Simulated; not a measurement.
**KSi2: a trial structure relaxed**

Aim: relax KSi2 from this start, ZrSi2 type (Cmcm, No. 63), and see where it ends.

Computed with an electronic-structure code (DFT PBE, scalar-relativistic, plane waves, PAW, unless a step's input says otherwise).

**1. The system as given**

It takes space group Cmcm (No. 63, orthorhombic). The conventional cell has a = 4.099 Å, b = 16.297 Å, c = 4.061 Å, α = 90.00°, β = 90.00°, γ = 90.00°. K (site symmetry m2m) is surrounded by 10 Si at 3.01 to 3.29 Å. Around Si (site symmetry m2m) lie 2 Si at 2.65 Å and 6 K at 3.01 to 3.29 Å. Around Si (site symmetry m2m) lie 4 Si at 2.89 Å and 4 K at 3.11 to 3.13 Å.

Structure file:

```cif
data_structure
_symmetry_space_group_name_H-M 'Cmcm'
_symmetry_Int_Tables_number 63
_cell_length_a 4.0989
_cell_length_b 16.2973
_cell_length_c 4.0613
_cell_angle_alpha 90.000
_cell_angle_beta 90.000
_cell_angle_gamma 90.000
_cell_volume 271.30
loop_
_atom_site_label
_atom_site_type_symbol
_atom_site_symmetry_multiplicity
_atom_site_Wyckoff_symbol
_atom_site_fract_x
_atom_site_fract_y
_atom_site_fract_z
_atom_site_occupancy
K1 K 4 c 0.00000 0.10540 0.25000 1
Si1 Si 4 c 0.00000 0.44780 0.25000 1
Si2 Si 4 c 0.50000 0.25040 0.25000 1
```

This is candidate A: ZrSi2 type (Cmcm, No. 63).

**2. Probe: one point at the start (candidate A)**

The input, input.yaml:

```yaml
crystal:
  lattice:
    - [2.0494679365, -8.1486535469, 0.0]
    - [2.0494679365, 8.1486535469, 0.0]
    - [0.0, 0.0, 4.0613309568]
  atoms:
    - { symbol: K, position: [0.8946, 0.1054, 0.75] }
    - { symbol: K, position: [0.1054, 0.8946, 0.25] }
    - { symbol: Si, position: [0.5522, 0.4478, 0.75] }
    - { symbol: Si, position: [0.4478, 0.5522, 0.25] }
    - { symbol: Si, position: [0.2496, 0.7504, 0.75] }
    - { symbol: Si, position: [0.7504, 0.2496, 0.25] }
basis:
  ecutwfc: 420
kpoints:
  mp_grid: { grid: [4, 4, 4] }
hamiltonian:
  xc: pbe
scf:
  occupations: { method: gaussian, width: 0.1 }
  lower_state_search: "off"
output:
  forces: true
  stress: true
  eigenvalues: true
```

Started as:

```bash
> dft run input.yaml --threads 1 --pin off --max-ram 2560MiB --backend cpu --events-out ev --progress --plain --runs-dir out
```

Output (excerpt; [...] marks lines left out):

```text
[...]
SCF converged after 6 iterations
Free energy (F): -5613.287003 eV
[...]
E sigma→0 (E₀):  -5613.267098 eV
Entropy (-TS):   -0.039810 eV (-6.635 meV/atom)
Fermi energy:    6.243106 eV
[...]
--- Forces (eV/Å), atoms counted from 1 ---
  atom   1  K      0.00000000    -0.15994461    -0.00000000
  atom   2  K      0.00000000     0.15994461     0.00000000
  atom   3  Si     0.00000000     1.75684296     0.00000000
  atom   4  Si     0.00000000    -1.75684296    -0.00000000
  atom   5  Si     0.00000000     0.01778638     0.00000000
  atom   6  Si     0.00000000    -0.01778638    -0.00000000
[...]
--- Stress (GPa, compression-positive) ---
        5.319783       0.000000       0.000000
        0.000000       5.647137       0.000000
        0.000000       0.000000       3.172734
  P = ⅓ Tr σ = 4.7132 GPa (47.132 kbar)
--- Band table (eV; the first three rows and the last of 21) ---
  k-point 0: bands = ["-23.4133", "-23.3967", "-7.3715", "-7.0339", "-7.0178", "-7.0094", "-6.9980", "-6.9562", "-3.3399", "-1.9900", "0.7225", "3.0618", "4.7950", "4.9083", "4.9844", "5.3825", "5.7513", "6.1917", "7.5491", "8.0693", "9.3229", "9.5500", "9.8364"]
[...]
```

It took 4.4 s on 1 thread of Arm Neoverse V1, shared host; peak memory 0.36 GiB.

From the probe: pressure 4.7 GPa, largest force 1.76 eV/Å, gap on this mesh none (metal). With stress or forces this large, a rough relaxation on a coarse mesh goes ahead of the careful one.

[end of part 1 of 4]
